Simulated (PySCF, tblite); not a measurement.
# C6H17BN2: geometry, infrared bands, NMR shifts, electronic excitations and core binding energies

Aim: predict the infrared bands, NMR shifts, electronic excitations and core binding energies of C6H17BN2 (`C[N+]1(C)[BH2-]CC[C@@H]1CN`).

Programs: tblite 0.8.0 and PySCF 2.14.0, with density-fitted response routines of our own. Each step states its level of theory. These are calculated values for one molecule in the gas phase, unless marked as measured. Atoms are numbered from 0 throughout.

**1. Starting geometry**

26 atoms, charge 0, multiplicity 1; geometry from: force field or distance geometry start.

Bonds of the start (Å): C0–N1 1.48, N1–C2 1.49, N1–B3 1.57, B3–C4 1.59, C4–C5 1.51, C5–C6 1.53, C6–C7 1.55, C7–N8 1.46, C6–N1 1.50, C0–H9 1.10, C0–H10 1.11, C0–H11 1.13, C2–H12 1.12, C2–H13 1.12, C2–H14 1.10, B3–H15 1.18, B3–H16 1.20, C4–H17 1.12, C4–H18 1.11, C5–H19 1.12, C5–H20 1.10, C6–H21 1.12, C7–H22 1.10, C7–H23 1.12, N8–H24 1.05, N8–H25 1.04.

**2. Optimising the geometry with GFN2-xTB**

What the job is given:

```
{"job": {"kind": "relax", "xc": "GFN2-xTB", "basis": "xTB"}, "charge": 0, "multiplicity": 1}
C     -1.166500    -1.000500    -1.074700
N     -0.909900    -0.136800     0.100800
C     -1.597200    -0.708200     1.291700
B     -1.407200     1.319100    -0.188400
C     -0.117600     2.173700    -0.555800
C      1.038100     1.198500    -0.488000
C      0.553200     0.040400     0.380800
C      1.423100    -1.232500     0.206100
N      2.764300    -1.031600     0.740600
H     -0.626900    -0.639700    -1.966200
H     -0.887700    -2.055800    -0.886900
H     -2.264900    -1.013900    -1.319000
H     -1.447900    -0.083600     2.209100
H     -2.699700    -0.762000     1.105400
H     -1.250500    -1.723700     1.513800
H     -2.203700     1.351300    -1.059700
H     -1.921900     1.803300     0.784700
H     -0.209900     2.598000    -1.584400
H      0.018700     2.999200     0.180100
H      1.945400     1.687500    -0.038000
H      1.291300     0.847700    -1.504100
H      0.691100     0.367200     1.445500
H      1.494600    -1.514200    -0.859100
H      0.940300    -2.087300     0.750800
H      3.292500    -0.418800     0.076000
H      3.237800    -1.954600     0.752300
```

Run with:

```sh
OMP_NUM_THREADS=1 python probes_run.py task.json out
```

This one command runs all jobs of the session in turn.

The program printed:

```text
step      E/eV     max force
  0    -777.69111    2.075
  1    -777.90368    1.001
  2    -777.98950    0.542
  3    -778.04111    0.410
  4    -778.07896    0.351
  5    -778.09636    0.253
  6    -778.10847    0.187
  7    -778.11600    0.166
  8    -778.12107    0.147
  9    -778.12453    0.117
 10    -778.12679    0.092
 11    -778.12846    0.115
 12    -778.13003    0.110
 13    -778.13172    0.100
 14    -778.13375    0.126
 15    -778.13629    0.163
 16    -778.13933    0.199
 17    -778.14236    0.156
 18    -778.14490    0.103
 19    -778.14714    0.114
 20    -778.14980    0.140
 21    -778.15323    0.191
 22    -778.15682    0.171
 23    -778.15966    0.117
 24    -778.16179    0.109
 25    -778.16377    0.124
 26    -778.16576    0.108
 27    -778.16751    0.075
 28    -778.16893    0.093
 29    -778.17024    0.089
 30    -778.17167    0.099
 31    -778.17302    0.088
 32    -778.17398    0.064
 33    -778.17468    0.059
 34    -778.17538    0.069
 35    -778.17612    0.067
 36    -778.17674    0.043
 37    -778.17716    0.048
 38    -778.17752    0.043
 39    -778.17791    0.049
 40    -778.17835    0.056
 41    -778.17873    0.038
 42    -778.17906    0.042
 43    -778.17938    0.035
 44    -778.17972    0.041
 45    -778.18010    0.035
 46    -778.18050    0.040
 47    -778.18093    0.052
 48    -778.18143    0.049
 49    -778.18198    0.052
 50    -778.18252    0.043
 51    -778.18297    0.038
 52    -778.18333    0.039
 53    -778.18361    0.035
 54    -778.18386    0.036
 55    -778.18410    0.038
 56    -778.18433    0.033
 57    -778.18452    0.025
 58    -778.18468    0.023
 59    -778.18483    0.031
 60    -778.18498    0.032
 61    -778.18514    0.033
 62    -778.18532    0.031
 63    -778.18550    0.032
 64    -778.18568    0.029
 65    -778.18585    0.027
 66    -778.18602    0.028
 67    -778.18618    0.033
 68    -778.18632    0.028
 69    -778.18644    0.024
 70    -778.18656    0.030
 71    -778.18672    0.026
 72    -778.18688    0.030
 73    -778.18700    0.020
 74    -778.18709    0.018
 75    -778.18717    0.019
 76    -778.18725    0.025
 77    -778.18735    0.025
 78    -778.18744    0.018
 79    -778.18751    0.019
 80    -778.18759    0.018
 81    -778.18766    0.021
 82    -778.18773    0.016
 83    -778.18779    0.014
 84    -778.18786    0.020
 85    -778.18798    0.029
 86    -778.18818    0.040
 87    -778.18842    0.034
 88    -778.18862    0.026
 89    -778.18876    0.026
 90    -778.18889    0.028
 91    -778.18905    0.035
 92    -778.18924    0.035
 93    -778.18943    0.030
 94    -778.18961    0.025
 95    -778.18978    0.031
 96    -778.18996    0.030
 97    -778.19009    0.027
 98    -778.19023    0.024
 99    -778.19039    0.034
100    -778.19064    0.042
101    -778.19092    0.035
102    -778.19119    0.035
103    -778.19141    0.031
104    -778.19168    0.045
105    -778.19192    0.039
106    -778.19219    0.035
107    -778.19240    0.031
108    -778.19263    0.033
109    -778.19288    0.043
110    -778.19314    0.041
111    -778.19333    0.034
112    -778.19354    0.033
113    -778.19373    0.031
114    -778.19411    0.045
115    -778.19433    0.052
116    -778.19482    0.052
117    -778.19528    0.042
118    -778.19543    0.084
119    -778.19599    0.038
120    -778.19623    0.033
121    -778.19663    0.033
122    -778.19687    0.033
123    -778.19722    0.037
124    -778.19748    0.031
125    -778.19768    0.026
126    -778.19785    0.025
127    -778.19802    0.036
128    -778.19819    0.037
129    -778.19833    0.025
130    -778.19845    0.022
131    -778.19853    0.020
132    -778.19862    0.025
133    -778.19873    0.021
134    -778.19885    0.026
135    -778.19896    0.022
136    -778.19904    0.023
137    -778.19912    0.030
138    -778.19922    0.027
139    -778.19932    0.019
140    -778.19940    0.016
141    -778.19945    0.015
142    -778.19949    0.017
143    -778.19953    0.014
144    -778.19957    0.012
145    -778.19961    0.011
146    -778.19963    0.009
```

Hardware: 1 thread of Arm Neoverse V1, shared host.

Step by step: (not every step is listed)

```tsv
step	energy from step 0 (eV)	largest force (eV/Å)
0	0.0000	2.0755
1	-0.2126	1.0014
2	-0.2984	0.5422
3	-0.3500	0.4096
4	-0.3879	0.3513
5	-0.4053	0.2531
6	-0.4174	0.1872
7	-0.4249	0.1662
8	-0.4300	0.1467
21	-0.4621	0.1908
34	-0.4843	0.0685
47	-0.4898	0.0519
60	-0.4939	0.0321
73	-0.4959	0.0202
86	-0.4971	0.0395
99	-0.4993	0.0341
112	-0.5024	0.0335
125	-0.5066	0.0258
138	-0.5081	0.0273
141	-0.5083	0.0146
142	-0.5084	0.0172
143	-0.5084	0.0141
144	-0.5085	0.0122
145	-0.5085	0.0112
146	-0.5085	0.0090
```

Distances of close pairs at the start and the end, largest changes first:

```tsv
bond	before (Å)	after (Å)	change (Å)
N1–B3	1.565	1.656	+0.090
B3–C4	1.590	1.633	+0.043
C0–H11	1.125	1.088	-0.037
C5–H19	1.125	1.091	-0.034
N8–H24	1.047	1.014	-0.033
C2–H12	1.120	1.087	-0.033
N1–C2	1.489	1.458	-0.031
C2–H13	1.119	1.088	-0.031
```

The next job starts from the end point, and lists it.

**3. Infrared spectrum with GFN2-xTB**

What the job is given:

```
{"job": {"kind": "ir", "xc": "GFN2-xTB", "basis": "xTB"}, "charge": 0, "multiplicity": 1}
C     -1.166109    -0.833199    -1.134556
N     -0.886386    -0.142828     0.121512
C     -1.545479    -0.851753     1.211461
B     -1.413503     1.424469     0.033237
C     -0.169141     2.099121    -0.781046
C      1.019822     1.137692    -0.607306
C      0.562031     0.031888     0.351530
C      1.401144    -1.247444     0.246197
N      2.631699    -1.058440     0.998123
H     -0.682405    -0.312795    -1.954915
H     -0.824592    -1.870573    -1.105265
H     -2.239559    -0.819858    -1.311103
H     -1.315704    -0.364352     2.155657
H     -2.621913    -0.808271     1.056531
H     -1.235837    -1.898699     1.262168
H     -2.463732     1.421578    -0.526939
H     -1.493331     1.809953     1.158754
H     -0.374709     2.243321    -1.842977
H      0.085545     3.082960    -0.389161
H      1.894963     1.641379    -0.194738
H      1.321002     0.701815    -1.564604
H      0.664003     0.401353     1.375786
H      1.577018    -1.497602    -0.814650
H      0.878414    -2.090524     0.709225
H      3.164878    -0.287327     0.611329
H      3.210836    -1.889250     0.949026
```

The program printed:

```text
mode    cm-1     km/mol
  1      69.3      1.87
  2      86.6      1.98
  3     129.1      4.81
  4     215.7      4.98
  5     233.6      3.88
  6     254.3      0.46
  7     269.5     35.26
  8     293.9      7.15
  9     328.9      0.83
 10     350.1     11.00
 11     365.4      4.04
 12     465.8      1.22
 13     480.3      1.47
 14     529.2      2.50
 15     589.9      0.23
 16     656.2     29.62
 17     726.7     18.71
 18     805.7     12.58
 19     861.6      7.72
 20     870.0      5.52
 21     901.5     85.97
 22     933.5     38.31
 23     965.6     47.86
 24     997.4      1.09
 25    1030.3      3.38
 26    1032.0      6.11
 27    1043.6     27.20
 28    1074.4     33.85
 29    1080.8     25.73
 30    1088.6     39.75
 31    1093.9     69.71
 32    1125.3      3.99
 33    1144.9     38.76
 34    1170.0      8.02
 35    1185.5      3.88
 36    1214.1      3.81
 37    1229.8      7.33
 38    1245.6      3.83
 39    1254.7     67.33
 40    1265.2     10.14
 41    1273.2     13.30
 42    1294.4     10.95
 43    1320.5      1.91
 44    1336.5      2.31
 45    1370.8      4.93
 46    1404.2      1.88
 47    1425.8      2.45
 48    1465.2      1.81
 49    1476.0      6.66
 50    1481.2      8.36
 51    1490.2      9.72
 52    1494.8      3.25
 53    1508.9      3.88
 54    1536.0      1.49
 55    1564.2     34.35
 56    2437.4    256.57
 57    2464.7    228.50
 58    2811.8     92.36
 59    2933.2     25.71
 60    2944.2     28.47
 61    2961.9     23.07
 62    2963.2     29.18
 63    2971.7     74.80
 64    2975.4    113.82
 65    2984.2     61.51
 66    3012.9     82.41
 67    3030.2      5.62
 68    3036.1     27.59
 69    3045.6     15.39
 70    3070.0     10.60
 71    3395.7     10.96
 72    3424.8      6.00
```

Which atoms move in the most intense modes:

```tsv
cm⁻¹	km/mol	atoms
902	86.0	H16 12 %, H15 10 %
1094	69.7	H16 27 %, H15 13 %
2437	256.6	H16 72 %, H15 18 %
2465	228.5	H15 75 %, H16 21 %
2812	92.4	H22 92 %
2972	74.8	H10 87 %
2975	113.8	H17 62 %, H18 12 %, H20 11 %
3013	82.4	H18 79 %, H17 10 %
```

**4. Relaxing the molecule at PBE0-D3(BJ)/def2-SVP**

What the job is given:

```
{"job": {"xc": "PBE0", "basis": "def2-SVP", "d3": "d3bj", "grid": 1, "shake": 0.01, "kind": "geom"}, "charge": 0, "multiplicity": 1}
C     -1.145700    -0.858760    -1.130380
N     -0.892060    -0.147350     0.119360
C     -1.565680    -0.854070     1.202810
B     -1.380270     1.426730     0.029710
C     -0.171950     2.092440    -0.791600
C      1.015910     1.142510    -0.609690
C      0.571610     0.029890     0.351770
C      1.416600    -1.241990     0.241140
N      2.629870    -1.053030     1.017470
H     -0.685100    -0.315230    -1.944890
H     -0.833460    -1.873490    -1.096440
H     -2.233760    -0.818940    -1.304400
H     -1.343990    -0.354140     2.146060
H     -2.638600    -0.805510     1.063540
H     -1.240280    -1.909460     1.262430
H     -2.464260     1.435630    -0.519460
H     -1.491390     1.821070     1.156700
H     -0.383970     2.249160    -1.837150
H      0.083400     3.075130    -0.386870
H      1.870020     1.648280    -0.189820
H      1.304610     0.702430    -1.574240
H      0.671580     0.381010     1.366640
H      1.584110    -1.486040    -0.836230
H      0.873430    -2.087240     0.703130
H      3.180780    -0.299240     0.614870
H      3.200350    -1.875190     0.948810
```

The program printed:

```text
step   0  E = -372.51643093  max force = 0.027092
step   1  E = -372.52210600  max force = 0.007562
step   2  E = -372.52230454  max force = 0.001182
step   3  E = -372.52234208  max force = 0.000751
step   4  E = -372.52236979  max force = 0.001628
step   5  E = -372.52238457  max force = 0.001145
step   6  E = -372.52238857  max force = 0.000277
optimisation converged
```

Wall time 3.5 min (1 thread of Arm Neoverse V1, shared host); peak memory 1 GiB.

Along the way:

```tsv
step	energy from step 0 (eV)	largest force component (eV/Å)
0	0.0000	1.3931
1	-0.1544	0.3889
2	-0.1598	0.0608
3	-0.1609	0.0386
4	-0.1616	0.0837
5	-0.1620	0.0589
6	-0.1621	0.0142
```

Distances of close pairs at the start and the end, largest changes first:

```tsv
bond	before (Å)	after (Å)	change (Å)
C0–H10	1.062	1.101	+0.038
B3–H16	1.199	1.229	+0.030
C4–H17	1.078	1.102	+0.024
C5–H19	1.078	1.101	+0.023
C6–H21	1.079	1.101	+0.022
B3–C4	1.606	1.627	+0.022
C2–H13	1.083	1.098	+0.015
C0–H9	1.082	1.096	+0.014
```

The final coordinates are the input of the step that follows.

```tsv
at the end point	value
point group (found at 0.08 Å tolerance)	C1
rotational constants (GHz, main isotopes)	2.116, 1.377, 1.048
dipole moment (D)	5.21
```

(Continued in part 2 of 3.)
